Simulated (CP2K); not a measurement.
# AM1 run of CH6OS2Si (SMILES OC([SiH3])(S)S)

Aim: the vertical ionisation energy of CH6OS2Si at AM1, from 2 runs. 

The results are computed with CP2K 2026.2.

3 further runs of the same task are left out: 2 that didn't finish, 1 set aside as unsound or not needed.

### 1 The structure to begin with

The species is CH6OS2Si (11 atoms), meant as a singlet with charge 0. As SMILES, `OC([SiH3])(S)S`. Geometry: a rough force-field guess. This is one conformer, not always the lowest.

Bond lengths: O1–C2 1.366 Å, C2–Si3 1.873 Å, C2–S4 1.900 Å, C2–S5 1.836 Å, O1–H6 0.983 Å, Si3–H7 1.527 Å, Si3–H8 1.426 Å, Si3–H9 1.558 Å, S4–H10 1.337 Å, S5–H11 1.338 Å. Some angles: O1–C2–Si3 115.6°, O1–C2–S4 107.8°, O1–C2–S5 109.8°, Si3–C2–S4 107.6°, Si3–C2–S5 107.3°, S4–C2–S5 108.6°, C2–O1–H6 110.2°, C2–Si3–H7 112.9°, C2–Si3–H8 114.1°, C2–Si3–H9 110.2°.

### 2 Energy and gradient at AM1

The input, molecule.xyz:

```xyz
11

O     -0.984100     1.183500     0.152500
C     -0.119500     0.189200    -0.207400
Si     0.178200    -1.131500     1.087200
S      1.556600     0.993100    -0.602500
S     -0.735300    -0.655300    -1.717100
H     -0.511200     1.873300     0.668200
H      1.253200    -2.135100     0.675200
H     -0.993400    -1.851600     1.463400
H      0.712900    -0.485300     2.400200
H      1.075200     1.529800    -1.728500
H     -1.367200     0.432800    -2.170700
```

The input, job.inp:

```
&GLOBAL
  PROJECT job
  RUN_TYPE ENERGY_FORCE
  PRINT_LEVEL MEDIUM
&END GLOBAL

&FORCE_EVAL
  METHOD QUICKSTEP
  &DFT
    CHARGE 0
    MULTIPLICITY 1
    &QS
      METHOD AM1
      EPS_DEFAULT 1.0E-10
      &SE
        &COULOMB
          CUTOFF [angstrom] 50
          RC_RANGE [angstrom] 0
        &END COULOMB
        &EXCHANGE
          CUTOFF [angstrom] 50
          RC_RANGE [angstrom] 0
        &END EXCHANGE
      &END SE
    &END QS
    ! cluster boundary conditions
    &POISSON
      PERIODIC NONE
      POISSON_SOLVER ANALYTIC
    &END POISSON
    &SCF
      SCF_GUESS ATOMIC
      EPS_SCF 1.0E-06
      MAX_SCF 80
      ADDED_MOS 4
      &DIAGONALIZATION
        ALGORITHM STANDARD
      &END DIAGONALIZATION
      &MIXING
        METHOD DIRECT_P_MIXING
        ALPHA 0.4
      &END MIXING
    &END SCF
    &PRINT
      &MOMENTS
        PERIODIC F
        REFERENCE COM
        MAX_MOMENT 1
      &END MOMENTS
      &MO ON
        ENERGIES T
        OCCUPATION_NUMBERS T
        NDIGITS 6
        &EACH
          QS_SCF 0
        &END EACH
        ADD_LAST NUMERIC
      &END MO
      &HIRSHFELD OFF
      &END HIRSHFELD
    &END PRINT
  &END DFT
  ! structure
  &SUBSYS
    &CELL
      ABC [angstrom] 12.9 14 14.6
      PERIODIC NONE
    &END CELL
    &TOPOLOGY
      COORD_FILE_NAME molecule.xyz
      COORD_FILE_FORMAT XYZ
      &CENTER_COORDINATES
      &END CENTER_COORDINATES
    &END TOPOLOGY
  &END SUBSYS
  ! extra output
  &PRINT
    &FORCES ON
    &END FORCES
  &END PRINT
&END FORCE_EVAL
```

Launch:

```console
OMP_NUM_THREADS=1 cp2k.psmp -i job.inp > job.out 2>&1
```

What it wrote:

```text
CP2K| version string:                                       CP2K version 2026.2
[...]
 GLOBAL| Method name                                                        CP2K
[...]
 GLOBAL| Run type                                                   ENERGY_FORCE
[...]
                             - Atoms:                                         11
[...]
                             - Spherical basis functions:                     26
[...]
 Number of electrons:                                                         32
[...]
     1 P_Mix/Diag. 0.40E+00    0.0     0.77318441       -31.0986771358 -3.11E+01
[...]
    17 DIIS/Diag.  0.35E-06    0.0     0.00000083       -36.8602329421 -1.20E-11
  *** SCF run converged in    17 steps ***
  Core-core repulsion energy [eV]:                           2342.55217302754272
  Core Hamiltonian energy [eV]:                             -1593.59552799635003
  Two-electron integral energy [eV]:                        -3503.94918531995609
  Electronic energy [eV]:                                   -3345.57012065632853
  Total energy [eV]:                                        -1003.01794762878546
  Atomic reference energy [eV]:                              1001.76834341937433
  Heat of formation [kcal/mol]:                               -28.81655992519762
[...]
 SE_DIPOLE| Moment [Debye]          0.84937403      -1.28516923      -0.30958268
 SE_DIPOLE| Derivative [a.u.]       0.00000000       0.00000000       0.00000000
 ENERGY| Total FORCE_EVAL ( QS ) energy [hartree]            -36.860232942072876
 FORCES| Atomic forces [hartree/bohr]
 FORCES|   Atom     x               y               z               |f|
 FORCES|      1 -2.73724144E-02  2.69877017E-02  7.06885315E-03   3.90839327E-02
 FORCES|      2  4.57456327E-02 -2.83752406E-02 -1.78749122E-02   5.67215098E-02
 FORCES|      3  3.70058269E-02  6.80097729E-03  1.14514628E-02   3.93296392E-02
 FORCES|      4 -2.78295705E-02 -1.33966796E-02  2.13492761E-03   3.09598762E-02
 FORCES|      5  3.64619259E-03  2.16885981E-02  2.45232057E-02   3.29405165E-02
 FORCES|      6 -1.17336773E-03 -8.08212878E-03 -3.49738641E-03   8.88421686E-03
 FORCES|      7 -1.44855203E-02  1.36415219E-02  3.11343983E-03   2.01398840E-02
 FORCES|      8 -1.21881685E-02 -5.64193744E-03  1.36178823E-03   1.34995325E-02
 FORCES|      9 -9.49881855E-03 -9.18004175E-03 -2.38749781E-02   2.72858076E-02
 FORCES|     10  9.12923900E-03  2.18630641E-03  2.91372967E-04   9.39190282E-03
 FORCES|     11 -2.97903127E-03 -6.62907726E-03 -4.69777362E-03   8.65380665E-03
 FORCES| Sum     4.54497551E-16 -5.13478149E-16 -2.77555756E-16
 FORCES| Total atomic force                                       7.39773635E-16
[...]
```

Wall time 1 s (1 thread of Intel Xeon 6975P-C (Granite Rapids), shared host); peak memory 0.19 GiB.

### 3 The doublet cation, same level

molecule.xyz is that of step 2.

The input, job.inp:

```
&global
   project job
   run_type ENERGY_FORCE
   print_level MEDIUM
&end

&force_eval
   method QUICKSTEP
   &dft
      charge 1
      multiplicity 2
      uks T
      &qs
         method AM1
         eps_default 1.0E-10
         &se
            &coulomb
               cutoff [angstrom] 50
               rc_range [angstrom] 0
            &end
            &exchange
               cutoff [angstrom] 50
               rc_range [angstrom] 0
            &end
         &end
      &end
      &poisson
         periodic NONE
         poisson_solver ANALYTIC
      &end
      &scf
         scf_guess ATOMIC
         eps_scf 1.0E-06
         max_scf 100
         added_mos 8
         &diagonalization
            algorithm STANDARD
         &end
         &mixing
            method DIRECT_P_MIXING
            alpha 0.4
         &end
      &end
      &print
         &moments
            periodic F
            reference COM
            max_moment 1
         &end
         &mo ON
            energies T
            occupation_numbers T
            ndigits 6
            &each
               qs_scf 0
            &end
            add_last NUMERIC
         &end
         &hirshfeld OFF
         &end
      &end
   &end
   &subsys
      &cell
         abc [angstrom] 12.9 14 14.6
         periodic NONE
      &end
      &topology
         coord_file_name molecule.xyz
         coord_file_format XYZ
         &center_coordinates
         &end
      &end
   &end
   &print
      &forces ON
      &end
   &end
&end
```

Launch:

```console
OMP_NUM_THREADS=1 cp2k.psmp -i job.inp -o job.out
```

What it wrote:

```text
CP2K| version string:                                       CP2K version 2026.2
[...]
 GLOBAL| Method name                                                        CP2K
[...]
 GLOBAL| Run type                                                   ENERGY_FORCE
[...]
                             - Atoms:                                         11
[...]
                             - Spherical basis functions:                     26
[...]
 Number of electrons:                                                         16
[...]
     1 P_Mix/Diag. 0.40E+00    0.0     0.38651343       -30.6545504505 -3.07E+01
[...]
    36 DIIS/Diag.  0.21E-06    0.0     0.00000061       -36.5374382689 -2.05E-12
  *** SCF run converged in    36 steps ***
  Core-core repulsion energy [eV]:                           2342.55217302754272
  Core Hamiltonian energy [eV]:                             -1548.25199188466490
  Two-electron integral energy [eV]:                        -3577.06887802812798
  Electronic energy [eV]:                                   -3336.78643089872867
  Total energy [eV]:                                         -994.23425787118617
  Atomic reference energy [eV]:                              1001.76834341937433
  Heat of formation [kcal/mol]:                               173.74015391901222
[...]
 SE_DIPOLE| Moment [Debye]          1.34203002      -0.40593093       3.20232566
 SE_DIPOLE| Derivative [a.u.]       0.00000000       0.00000000       0.00000000
 ENERGY| Total FORCE_EVAL ( QS ) energy [hartree]            -36.537438268934494
 FORCES| Atomic forces [hartree/bohr]
 FORCES|   Atom     x               y               z               |f|
 FORCES|      1 -2.64590554E-02  1.84039950E-02  3.77766324E-03   3.24508764E-02
 FORCES|      2  3.49432652E-02 -2.06858472E-02 -1.91852042E-02   4.49111135E-02
 FORCES|      3  3.70528717E-02  9.08066763E-04  1.97576389E-02   4.20012403E-02
 FORCES|      4 -3.14847650E-02 -2.65299579E-02 -1.13898128E-02   4.27183442E-02
 FORCES|      5  1.98690812E-02  3.07764282E-02  3.15004923E-02   4.83140760E-02
 FORCES|      6 -2.21833883E-03 -3.48522233E-03 -3.48620505E-04   4.14600266E-03
 FORCES|      7 -1.37765924E-02  1.41457942E-02  1.16186145E-03   1.97799877E-02
 FORCES|      8 -1.35647498E-02 -5.51001130E-03  4.25507581E-04   1.46473110E-02
 FORCES|      9 -8.71936426E-03 -7.74039195E-03 -2.26434726E-02   2.54689582E-02
 FORCES|     10  8.94121256E-03  6.11602530E-03  2.59337925E-03   1.11389705E-02
 FORCES|     11 -4.58356505E-03 -6.39887874E-03 -5.64943272E-03   9.68869485E-03
 FORCES| Sum    -1.67227343E-15  2.77555756E-17 -1.38777878E-16
 FORCES| Total atomic force                                       1.67825150E-15
[...]
```

Wall time 1.1 s (1 thread of Intel Xeon 6975P-C (Granite Rapids), shared host); peak memory 0.19 GiB.

### 4 Summary of results

At AM1:

| quantity | value |
| --- | --- |
| singlet CH6OS2Si: total energy | -36.86023 Eh |
| singlet CH6OS2Si: dipole moment | 1.57 D |
| singlet CH6OS2Si: HOMO energy | -9.08 eV |
| singlet CH6OS2Si: LUMO energy | -0.25 eV |
| singlet CH6OS2Si: HOMO–LUMO gap | 8.83 eV |
| singlet CH6OS2Si: heat of formation at this unrelaxed shape | -28.8 kcal/mol |
| singlet CH6OS2Si: largest force on an atom | 2.917 eV/Å |
| doublet cation: total energy | -36.53744 Eh |
| doublet cation: HOMO energy (highest over α and β) | -14.25 eV |
| doublet cation: LUMO energy (lowest over α and β) | -8.44 eV |
| doublet cation: heat of formation at this unrelaxed shape | 173.7 kcal/mol |
| doublet cation: largest force on an atom | 2.484 eV/Å |
| vertical ionisation energy (to the doublet cation) | 8.784 eV |

In words: The vertical ionisation energy comes to 8.78 eV (203 kcal/mol). The largest force (singlet CH6OS2Si) is 2.92 eV/Å: the shape isn't a stationary point for this species at this level.
